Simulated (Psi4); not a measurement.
**BCl2F (dichlorofluoroborane) at MN15/aug-cc-pVDZ (sweep point 8)**

Aim: the vertical singlet–triplet gap of BCl2F (dichlorofluoroborane) at MN15/aug-cc-pVDZ (sweep point 8), from 2 runs. 

The calculation is run with Psi4 1.11.

4 further runs of the same task are left out: 4 set aside as unsound or not needed.

### 1 The system as given

BCl2F has 4 atoms, charge 0, and is taken as a singlet. As SMILES, `FB(Cl)Cl`. The coordinates come from a PBE0-D4/def2-TZVP relaxation.

Bond lengths: F1–B2 1.310 Å, B2–Cl3 1.739 Å, B2–Cl4 1.739 Å. Angles: F1–B2–Cl3 119.3°, F1–B2–Cl4 119.3°, Cl3–B2–Cl4 121.5°.

### 2 A single-point energy at MN15/aug-cc-pVDZ (sweep point 8)

Input file job.inp:

```
memory 1600 mb

molecule m {
  0 1
  F      0.114370    -1.165320    -0.781190
  B      0.007910    -0.080610    -0.054040
  Cl    -1.549540     0.373780     0.571420
  Cl     1.427260     0.872140     0.263810
  symmetry c1
}

set basis aug-cc-pVDZ
set reference rks
set puream true
set scf_type pk
set dft_radial_points 250
set dft_spherical_points 1202

energy_value, wavefunction = energy("mn15", return_wfn=True)
```

On the command line:

```
$ psi4 -i job.inp -o job.out -n 1
```

job.out:

```text
[...]
  Running in c1 symmetry.
[...]
  Nuclear repulsion =  181.669072785720459
[...]
  Multiplicity = 1
[...]
  Nalpha       = 24
  Nbeta        = 24
[...]
    Number of basis functions: 100
[...]
   @RKS iter   1: -1044.86233844627031   -1.94042e-01   4.26360e-03 DIIS/ADIIS
[...]
   @RKS iter   8: -1044.92983938266889   -9.62132e-09   2.82318e-07 DIIS
[...]
    Orbital Energies [Eh]
    ---------------------
    Doubly Occupied:
       1A   -100.406600     2A   -100.406600     3A    -24.352959
       4A     -9.193809     5A     -9.193744     6A     -7.221058
       7A     -7.221054     8A     -7.213469     9A     -7.213468
      10A     -7.210608    11A     -7.210607    12A     -6.870494
      13A     -1.297748    14A     -0.919996    15A     -0.887355
      16A     -0.644896    17A     -0.569318    18A     -0.559800
      19A     -0.540345    20A     -0.453035    21A     -0.426867
      22A     -0.413185    23A     -0.392734    24A     -0.377061
[...]
  @RKS Final Energy: -1044.92983938266889
   => Energetics <=
    Nuclear Repulsion Energy =            181.6690727857204593
    One-Electron Energy =               -1804.9217194163131808
    Two-Electron Energy =                 618.6944377534183559
    DFT Exchange-Correlation Energy =     -40.3716305054945863
    Empirical Dispersion Energy =           0.0000000000000000
    VV10 Nonlocal Energy =                  0.0000000000000000
    Total Energy =                      -1044.9298393826688880
[...]
 Multipole Moments:
 ------------------------------------------------------------------------------------
     Multipole            Electronic (a.u.)      Nuclear  (a.u.)        Total (a.u.)
 ------------------------------------------------------------------------------------
 L = 1.  Multiply by 2.5417464519 to convert [e a0] to [Debye]
 Dipole X            :          0.0739105           -0.0786930           -0.0047824
 Dipole Y            :         -0.7530990            0.8018151            0.0487161
 Dipole Z            :         -0.5048595            0.5375133            0.0326538
 Magnitude           :                                                    0.0588422
[...]
```

It took 1.9 min on 1 thread of Intel Xeon at 2.70GHz, shared host; peak memory 0.97 GiB.

### 3 The triplet, same level

Input file input.dat:

```
memory 1600 mb

molecule molecule1 {
  0 3
  F      0.114370    -1.165320    -0.781190
  B      0.007910    -0.080610    -0.054040
  Cl    -1.549540     0.373780     0.571420
  Cl     1.427260     0.872140     0.263810
  symmetry c1
}

set basis aug-cc-pVDZ
set reference uks
set puream true
set scf_type pk
set dft_radial_points 250
set dft_spherical_points 1202
set maxiter 100

e, wfn = energy('mn15', return_wfn=True)
```

On the command line:

```
$ psi4 -n 1 input.dat output.dat
```

output.dat:

```text
[...]
  Running in c1 symmetry.
[...]
  Nuclear repulsion =  181.669072785720459
[...]
  Multiplicity = 3
[...]
  Nalpha       = 25
  Nbeta        = 23
[...]
    Number of basis functions: 100
[...]
   @UKS iter   1: -1044.58255246810040    8.57439e-02   4.74659e-03 DIIS/ADIIS
[...]
   @UKS iter  11: -1044.67999293485991   -2.04359e-07   4.43608e-07 DIIS
[...]
   @S^2 Observed:                2.006372799E+00
[...]
    Orbital Energies [Eh]
    ---------------------
    Alpha Occupied:
       1A   -100.457984     2A   -100.457981     3A    -24.297083
       4A     -9.241222     5A     -9.241161     6A     -7.270405
       7A     -7.270402     8A     -7.262957     9A     -7.262953
      10A     -7.254932    11A     -7.254930    12A     -6.767861
      13A     -1.243723    14A     -0.947157    15A     -0.919896
      16A     -0.607064    17A     -0.551262    18A     -0.550141
      19A     -0.521237    20A     -0.453672    21A     -0.452570
      22A     -0.446206    23A     -0.426435    24A     -0.424389
      25A     -0.127893
    Alpha Virtual:
[...]
  @UKS Final Energy: -1044.67999293485991
   => Energetics <=
    Nuclear Repulsion Energy =            181.6690727857204593
    One-Electron Energy =               -1804.2301716358656449
    Two-Electron Energy =                 618.2410466698928531
    DFT Exchange-Correlation Energy =     -40.3599407546073792
    Empirical Dispersion Energy =           0.0000000000000000
    VV10 Nonlocal Energy =                  0.0000000000000000
    Total Energy =                      -1044.6799929348599107
[...]
 Multipole Moments:
 ------------------------------------------------------------------------------------
     Multipole            Electronic (a.u.)      Nuclear  (a.u.)        Total (a.u.)
 ------------------------------------------------------------------------------------
 L = 1.  Multiply by 2.5417464519 to convert [e a0] to [Debye]
 Dipole X            :          0.0294253           -0.0786930           -0.0492677
 Dipole Y            :         -0.2995394            0.8018151            0.5022757
 Dipole Z            :         -0.2008016            0.5375133            0.3367118
 Magnitude           :                                                    0.6066985
[...]
```

Run time: 3.4 min. Hardware: 1 thread of Intel Xeon at 2.70GHz, shared host; peak memory 0.97 GiB.

### 4 Results

At MN15/aug-cc-pVDZ (sweep point 8):

| quantity | value |
| --- | --- |
| singlet: total energy | -1044.92984 Eh |
| singlet: dipole moment | 0.15 D |
| singlet: HOMO energy | -10.26 eV |
| singlet: LUMO energy | -0.58 eV |
| singlet: HOMO–LUMO gap | 9.69 eV |
| triplet: total energy | -1044.67999 Eh |
| triplet: dipole moment | 1.54 D |
| triplet: HOMO energy (highest over α and β) | -3.48 eV |
| triplet: ⟨S²⟩ | 2.006 |
| vertical energy of the triplet above the singlet | 6.799 eV |

In words: At this shape the triplet lies 6.80 eV (656 kJ/mol) above the singlet.
